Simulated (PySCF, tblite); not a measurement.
# C4H8AsSi radical: geometry, infrared bands and EPR parameters

Aim: predict the infrared bands and EPR parameters of C4H8AsSi radical (`[C]#C[SiH2][As](C)C`).

The runs use tblite 0.8.0 and PySCF 2.14.0, with density-fitted response routines of our own; the level of theory stands in each step. All values are computed, except where a source is named. Atoms are numbered from 0 throughout.

## 1. Starting geometry

14 atoms, charge 0, multiplicity 2; geometry from: force field or distance geometry start.

Bonds of the start (Å): C0–C1 1.22, C1–Si2 1.78, Si2–As3 2.34, As3–C4 1.95, As3–C5 2.00, Si2–H6 1.47, Si2–H7 1.47, C4–H8 1.13, C4–H9 1.10, C4–H10 1.10, C5–H11 1.13, C5–H12 1.11, C5–H13 1.08.

## 2. Optimising the geometry with GFN2-xTB

Job settings and geometry (Å):

```
{"job": {"kind": "relax", "xc": "GFN2-xTB", "basis": "xTB"}, "charge": 0, "multiplicity": 2}
C      2.249500     0.792400     2.262500
C      2.045700     0.321000     1.155900
Si     1.770400    -0.416900    -0.440000
As    -0.496200    -0.123900    -0.955500
C     -0.969400     1.682600    -0.387200
C     -1.428700    -1.498000     0.150100
H      2.532000     0.218900    -1.524100
H      1.952000    -1.871300    -0.389400
H     -0.097500     2.337100    -0.676000
H     -1.847600     2.082300    -0.914400
H     -1.103600     1.795900     0.695800
H     -1.172300    -2.484800    -0.327300
H     -0.944000    -1.519500     1.152500
H     -2.491100    -1.316300     0.175000
```

The run is started by

```bash
OMP_NUM_THREADS=1 python probes_run.py task.json out
```

The driver reads the jobs from task.json and runs them one after another.

Log:

```text
step      E/eV     max force
  0    -449.93836    2.464
  1    -450.02444    3.410
  2    -450.10293    0.947
  3    -450.14132    0.652
  4    -450.18333    0.453
  5    -450.19564    0.269
  6    -450.20603    0.294
  7    -450.21799    0.346
  8    -450.23724    0.545
  9    -450.25660    0.506
 10    -450.27366    0.330
 11    -450.28415    0.305
 12    -450.29088    0.226
 13    -450.29807    0.267
 14    -450.30597    0.286
 15    -450.31462    0.250
 16    -450.32243    0.202
 17    -450.32797    0.157
 18    -450.33157    0.184
 19    -450.33504    0.203
 20    -450.33888    0.152
 21    -450.34171    0.112
 22    -450.34336    0.110
 23    -450.34478    0.096
 24    -450.34648    0.132
 25    -450.34816    0.120
 26    -450.34943    0.107
 27    -450.35034    0.110
 28    -450.35141    0.092
 29    -450.35320    0.148
 30    -450.35552    0.158
 31    -450.35738    0.102
 32    -450.35846    0.086
 33    -450.35925    0.071
 34    -450.35988    0.073
 35    -450.36031    0.053
 36    -450.36061    0.046
 37    -450.36092    0.052
 38    -450.36147    0.100
 39    -450.36245    0.134
 40    -450.36375    0.135
 41    -450.36471    0.061
 42    -450.36528    0.101
 43    -450.36565    0.056
 44    -450.36605    0.070
 45    -450.36667    0.120
 46    -450.36769    0.173
 47    -450.36882    0.170
 48    -450.36968    0.115
 49    -450.37026    0.065
 50    -450.37073    0.102
 51    -450.37117    0.116
 52    -450.37189    0.154
 53    -450.37294    0.103
 54    -450.37384    0.080
 55    -450.37448    0.062
 56    -450.37491    0.074
 57    -450.37530    0.089
 58    -450.37561    0.071
 59    -450.37584    0.038
 60    -450.37598    0.031
 61    -450.37607    0.036
 62    -450.37622    0.039
 63    -450.37646    0.052
 64    -450.37674    0.050
 65    -450.37696    0.033
 66    -450.37709    0.041
 67    -450.37721    0.045
 68    -450.37744    0.048
 69    -450.37788    0.078
 70    -450.37854    0.096
 71    -450.37920    0.077
 72    -450.37963    0.036
 73    -450.37986    0.032
 74    -450.38002    0.046
 75    -450.38019    0.037
 76    -450.38039    0.031
 77    -450.38067    0.046
 78    -450.38088    0.052
 79    -450.38116    0.038
 80    -450.38132    0.038
 81    -450.38141    0.028
 82    -450.38147    0.025
 83    -450.38151    0.013
 84    -450.38153    0.016
 85    -450.38157    0.018
 86    -450.38161    0.019
 87    -450.38169    0.026
 88    -450.38177    0.023
 89    -450.38183    0.018
 90    -450.38187    0.020
 91    -450.38192    0.022
 92    -450.38198    0.019
 93    -450.38204    0.024
 94    -450.38209    0.027
 95    -450.38218    0.028
 96    -450.38235    0.047
 97    -450.38270    0.068
 98    -450.38327    0.080
 99    -450.38387    0.065
100    -450.38426    0.035
101    -450.38442    0.038
102    -450.38456    0.070
103    -450.38480    0.057
104    -450.38519    0.055
105    -450.38558    0.034
106    -450.38566    0.030
107    -450.38568    0.017
108    -450.38570    0.013
109    -450.38573    0.013
110    -450.38575    0.015
111    -450.38579    0.017
112    -450.38582    0.020
113    -450.38585    0.015
114    -450.38588    0.011
115    -450.38590    0.011
116    -450.38592    0.012
117    -450.38594    0.012
118    -450.38594    0.009
```

The steps of the relaxation: (not every step is listed)

| step | energy from step 0 (eV) | largest force (eV/Å) |
| --- | --- | --- |
| 0 | 0.0000 | 2.4640 |
| 1 | -0.0861 | 3.4100 |
| 2 | -0.1646 | 0.9472 |
| 3 | -0.2030 | 0.6515 |
| 4 | -0.2450 | 0.4531 |
| 5 | -0.2573 | 0.2690 |
| 6 | -0.2677 | 0.2942 |
| 7 | -0.2796 | 0.3463 |
| 8 | -0.2989 | 0.5448 |
| 18 | -0.3932 | 0.1842 |
| 28 | -0.4130 | 0.0921 |
| 38 | -0.4231 | 0.1003 |
| 48 | -0.4313 | 0.1150 |
| 58 | -0.4373 | 0.0708 |
| 68 | -0.4391 | 0.0479 |
| 78 | -0.4425 | 0.0520 |
| 88 | -0.4434 | 0.0230 |
| 98 | -0.4449 | 0.0800 |
| 108 | -0.4473 | 0.0126 |
| 113 | -0.4475 | 0.0151 |
| 114 | -0.4475 | 0.0108 |
| 115 | -0.4475 | 0.0112 |
| 116 | -0.4476 | 0.0116 |
| 117 | -0.4476 | 0.0124 |
| 118 | -0.4476 | 0.0087 |

Distances of close pairs at the start and the end, largest changes first:

```
   bond  before (Å)  after (Å)  change (Å)
 C1–Si2       1.780      1.854      +0.075
  C4–H8       1.128      1.089      -0.038
 C5–H11       1.126      1.090      -0.036
 As3–C5       1.995      1.971      -0.024
 C5–H12       1.114      1.089      -0.024
Si2–As3       2.343      2.367      +0.024
 As3–C4       1.952      1.971      +0.019
 C5–H13       1.078      1.090      +0.012
```

The final coordinates are the input of the step that follows.

## 3. Vibrational analysis with GFN2-xTB

Job settings and geometry (Å):

```
{"job": {"kind": "ir", "xc": "GFN2-xTB", "basis": "xTB"}, "charge": 0, "multiplicity": 2}
C      1.867496     0.310320     2.416023
C      1.703945     0.044184     1.248011
Si     1.740024    -0.423973    -0.545880
As    -0.515966    -0.225201    -1.232913
C     -0.883579     1.564368    -0.493384
C     -1.338002    -1.266562     0.224386
H      2.596601     0.477038    -1.335698
H      2.210267    -1.805625    -0.748072
H     -0.353285     2.329635    -1.059143
H     -1.950582     1.780042    -0.552484
H     -0.574075     1.621367     0.549505
H     -1.089682    -2.322971     0.127086
H     -0.990545    -0.912687     1.194447
H     -2.423294    -1.170408     0.185951
```

Log:

```text
mode    cm-1     km/mol
  1      38.7      3.41
  2      86.1      7.59
  3     123.9      0.69
  4     155.0      0.39
  5     156.9      0.33
  6     177.8      0.99
  7     201.9      0.05
  8     221.6      0.68
  9     239.2      4.31
 10     319.5      9.60
 11     414.5     49.16
 12     473.0     13.12
 13     541.5      3.27
 14     575.0     30.34
 15     576.1     60.71
 16     657.9      6.90
 17     768.7      5.26
 18     788.4    276.59
 19     805.5      0.40
 20     817.5     11.12
 21     859.7     63.16
 22    1308.2      0.03
 23    1318.3      5.05
 24    1447.3      0.11
 25    1456.7      3.39
 26    1457.8      4.64
 27    1463.8      2.80
 28    2082.7    645.14
 29    2159.4    434.45
 30    2169.9    235.96
 31    2975.7      0.97
 32    2978.9     53.84
 33    2979.4     20.85
 34    2982.9     13.43
 35    2989.2     41.23
 36    2992.5     13.46
```

Hardware: 1 thread of Arm Neoverse N1, shared host.

The strongest bands and the atoms that carry them (share of the mass-weighted mode):

| cm⁻¹ | km/mol | atoms |
| --- | --- | --- |
| 414 | 49.2 | H6 35 %, H7 35 %, Si2 19 % |
| 576 | 60.7 | C5 45 %, C4 22 %, As3 18 % |
| 788 | 276.6 | H7 44 %, H6 43 % |
| 860 | 63.2 | H11 22 %, H8 22 %, H12 12 %, H10 12 % |
| 2083 | 645.1 | C1 53 %, C0 47 % |
| 2159 | 434.4 | H7 68 %, H6 28 % |
| 2170 | 236.0 | H6 69 %, H7 29 % |
| 2979 | 53.8 | H12 34 %, H9 34 %, H13 21 % |

## 4. EPR parameters: B3LYP/def2-TZVP-core+pcH-1

Settings changed since step 3:

```diff
@@ -1,2 +1,2 @@
-{"job": {"kind": "ir", "xc": "GFN2-xTB", "basis": "xTB"}, "charge": 0, "multiplicity": 2}
+{"job": {"kind": "epr", "basis": "pcH-1"}, "charge": 0, "multiplicity": 2}
 C      1.867496     0.310320     2.416023
```

Method: UKS B3LYP, def2-TZVP-core on As, pcH-1 on C H Si, non-relativistic, mean-field spin-orbit, GIAO.

Log:

```text
UKS, coarse grid
  cycle   1  E = -2682.27651131  |g| = 1.47e+00
  cycle   2  E = -2678.02981944  |g| = 2.28e+00
  cycle   3  E = -2681.07986104  |g| = 1.42e+00
  cycle   4  E = -2682.44470706  |g| = 2.88e-01
  cycle   5  E = -2682.43351271  |g| = 3.94e-01
  cycle   6  E = -2682.49201875  |g| = 2.42e-01
  cycle   7  E = -2682.52037019  |g| = 1.33e-01
  cycle   8  E = -2682.53160030  |g| = 6.43e-02
  cycle   9  E = -2682.53418159  |g| = 2.77e-02
  cycle  10  E = -2682.53479967  |g| = 9.68e-03
  cycle  11  E = -2682.53491487  |g| = 5.89e-03
  cycle  12  E = -2682.53499144  |g| = 5.29e-03
  cycle  13  E = -2682.53508596  |g| = 1.95e-03
  cycle  14  E = -2682.53510474  |g| = 9.48e-04
  cycle  15  E = -2682.53511328  |g| = 8.54e-04
UKS, final grid
  cycle   1  E = -2682.53515410  |g| = 4.51e-04
  cycle   2  E = -2682.53515410  |g| = 7.52e-04
  cycle   3  E = -2682.53515439  |g| = 1.42e-04
  cycle   4  E = -2682.53515446  |g| = 1.82e-04
  cycle   5  E = -2682.53515454  |g| = 1.10e-04
  cycle   6  E = -2682.53515466  |g| = 1.26e-04
  cycle   7  E = -2682.53515470  |g| = 6.70e-05
  cycle   8  E = -2682.53515472  |g| = 3.57e-05
  cycle   9  E = -2682.53515472  |g| = 1.58e-05
E = -2682.53515472 Eh   <S^2> = 0.7608 (exact 0.7500)
g shifts (ppm)      1          2          3
  rmc          -172       -172       -172
  gc             15         17         21
  oz_so        1231       6891      15479
  total        1074       6736      15328
hyperfine (MHz)  atom isotope    a_iso     a_fc   dipolar eigenvalues
    0   13C     540.01     540.37    -59.66    -49.15    108.81
    1   13C      35.29      35.15    -32.09    -22.93     55.01
    2  29Si      26.32      26.49    -13.67      4.98      8.69
    3  75As      48.19      50.65    -53.88    -47.93    101.80
    4   13C       3.28       3.21     -0.61     -0.07      0.68
    5   13C       3.17       3.10     -0.61     -0.06      0.67
    6    1H      -5.42      -5.43     -1.59     -0.36      1.95
    7    1H      -5.28      -5.29     -1.59     -0.37      1.96
    8    1H      -0.13      -0.16     -1.23      0.17      1.07
    9    1H       1.90       1.90     -1.27     -0.02      1.29
   10    1H       6.89       6.86     -2.14     -0.81      2.95
   11    1H      -0.11      -0.14     -1.23      0.17      1.06
   12    1H       6.85       6.82     -2.13     -0.81      2.95
   13    1H       2.01       2.01     -1.27     -0.02      1.29
```

It took 6.4 min on 1 thread of Arm Neoverse N1, shared host; peak memory 1.2 GiB.

Principal g values 2.00339, 2.00906, 2.01765; g(iso) = 2.01003, against 2.00232 for a free electron.

Mean a(iso) over the nuclei that a row names, and the largest dipolar term of the row (other rows stand at the frozen geometry):

```
                    nuclei  isotope  a(iso) (MHz)  a(iso) (G, at g = 2.0023)  largest dipolar term (MHz)
                        C0      13C         540.0                      192.7                       108.8
                       As3     75As          48.2                       17.2                       101.8
                        C1      13C          35.3                       12.6                        55.0
                       Si2     29Si          26.3                        9.4                       -13.7
                    H6, H7       1H          -5.4                       -1.9                         2.0
                    C4, C5      13C           3.2                        1.1                         0.7
H8, H9, H10, H11, H12, H13       1H           2.9                        1.0                         3.0
```

Mulliken spin populations:

C0 0.82; C1 0.00; Si2 0.02; As3 0.16; C4 0.00; C5 0.00; H6 0.00; H7 0.00; H8 0.00; H9 0.00; H10 0.01; H11 0.00; H12 0.01; H13 0.00

In first order the couplings over 0.8 MHz of 75As, 1H give 84 distinct lines over 61.6 G, if the averaged nuclei exchange fast.

The fields below are evaluated on a grid from the run's orbitals.

ELF in a plane through or near 4 of the atoms.

Values, 10 rows by 14 columns:
```
0.00 0.00 0.00 0.00 0.00 0.00 0.00 0.00 0.00 0.00 0.00 0.00 0.00 0.00
0.00 0.00 0.00 0.00 0.00 0.00 0.00 0.03 0.07 0.01 0.00 0.00 0.00 0.00
0.00 0.00 0.00 0.01 0.01 0.00 0.10 0.96 0.97 0.34 0.12 0.07 0.00 0.00
0.00 0.00 0.06 0.21 0.20 0.02 0.03 0.57 0.35 0.78 1.00 0.97 0.06 0.00
0.00 0.00 0.05 0.26 0.33 0.28 0.18 0.44 0.76 0.63 0.89 0.66 0.01 0.00
0.00 0.00 0.05 0.24 0.15 0.26 0.49 0.31 0.39 0.13 0.03 0.00 0.00 0.00
0.00 0.00 0.07 0.32 0.34 0.09 0.04 0.45 0.50 0.86 1.00 0.97 0.03 0.00
0.00 0.00 0.02 0.09 0.07 0.00 0.15 0.95 0.97 0.48 0.85 0.60 0.01 0.00
0.00 0.00 0.00 0.00 0.00 0.00 0.06 0.77 0.79 0.10 0.02 0.00 0.00 0.00
0.00 0.00 0.00 0.00 0.00 0.00 0.00 0.00 0.00 0.00 0.00 0.00 0.00 0.00
```
The map spans 10.0 Å across and 10.1 Å up, centred on the molecule. Atoms in the plane (x, y in Å): C4 (1.1, 1.5), C5 (1.1, -1.5), H9 (2.2, 1.5), H13 (2.2, -1.6).

log10 of the density (e/Å³) in the same plane.

Ten even steps from ' ' (-4.0) to '@' (1.4):
```
                                                        
                              ......                    
                        ....::::::::::....              
                      ..::--========----::....          
        ....::::::::::::--==++******++====--::....      
      ..::::::------::--====**######**++++==--::..      
    ..::::--==========--==++**##%%%%######++==--::      
  ....::--====++++++======++**##@@@@##%%##**++--::      
  ..::----==++********++++++****####******++==::..      
  ..::----++++**####****************++====----::..      
  ..::--==++++****##****************++====----....      
  ..::----==++********++++++****####****++====::..      
  ....::--====++++++======++**##@@@@######++==--::      
    ..::::--========----==++**##%%%%######++==--::      
      ..::::::----::::--==++**######**++++==--::..      
        ......::::::::::--==++******++====--::..        
                    ....::--========----::....          
                        ....::::::::::....              
                              ......                    
                                                        
```
The map spans 10.0 Å across and 10.1 Å up, centred on the molecule. Atoms in the plane (x, y in Å): C4 (1.1, 1.5), C5 (1.1, -1.5), H9 (2.2, 1.5), H13 (2.2, -1.6).

On the surface of density 0.002 e/bohr³ the electrostatic potential runs from -1.05 V near C0 to 1.10 V near H6.

The spin density lies nearest to C0 67 %; C1 14 %; As3 13 %.

## 5. Summary of results

| quantity | value |
| --- | --- |
| strongest single infrared mode (GFN2-xTB) | 2083 cm⁻¹, 645 km/mol |
| zero-point energy (GFN2-xTB) | 59.7 kcal/mol |
| g(iso) (B3LYP) | 2.01003 |
| ⟨S²⟩ | 0.761 (exact 0.75) |
| largest a(iso) (averaged by class) | 13C on C0, 540.0 MHz |
| surface potential, least and greatest | -1.05 V and 1.10 V |

Relaxing lowered the energy by 0.448 eV in 118 steps; the close pair that moved most is C1–Si2, from 1.780 to 1.854 Å. No mode is imaginary among the 36: a minimum at this level. The strongest single mode, at 2083 cm⁻¹, moves mainly C1 and C0. GFN2-xTB is a fitted tight-binding method: band positions and strengths are rough. Its intensities can rank the bands wrongly. C0 carries the largest spin population, 0.82 e. The isotropic g lies 7.7 ppt above the free-electron value. The hyperfine terms hold no scalar relativity, which the heavier nuclei need.
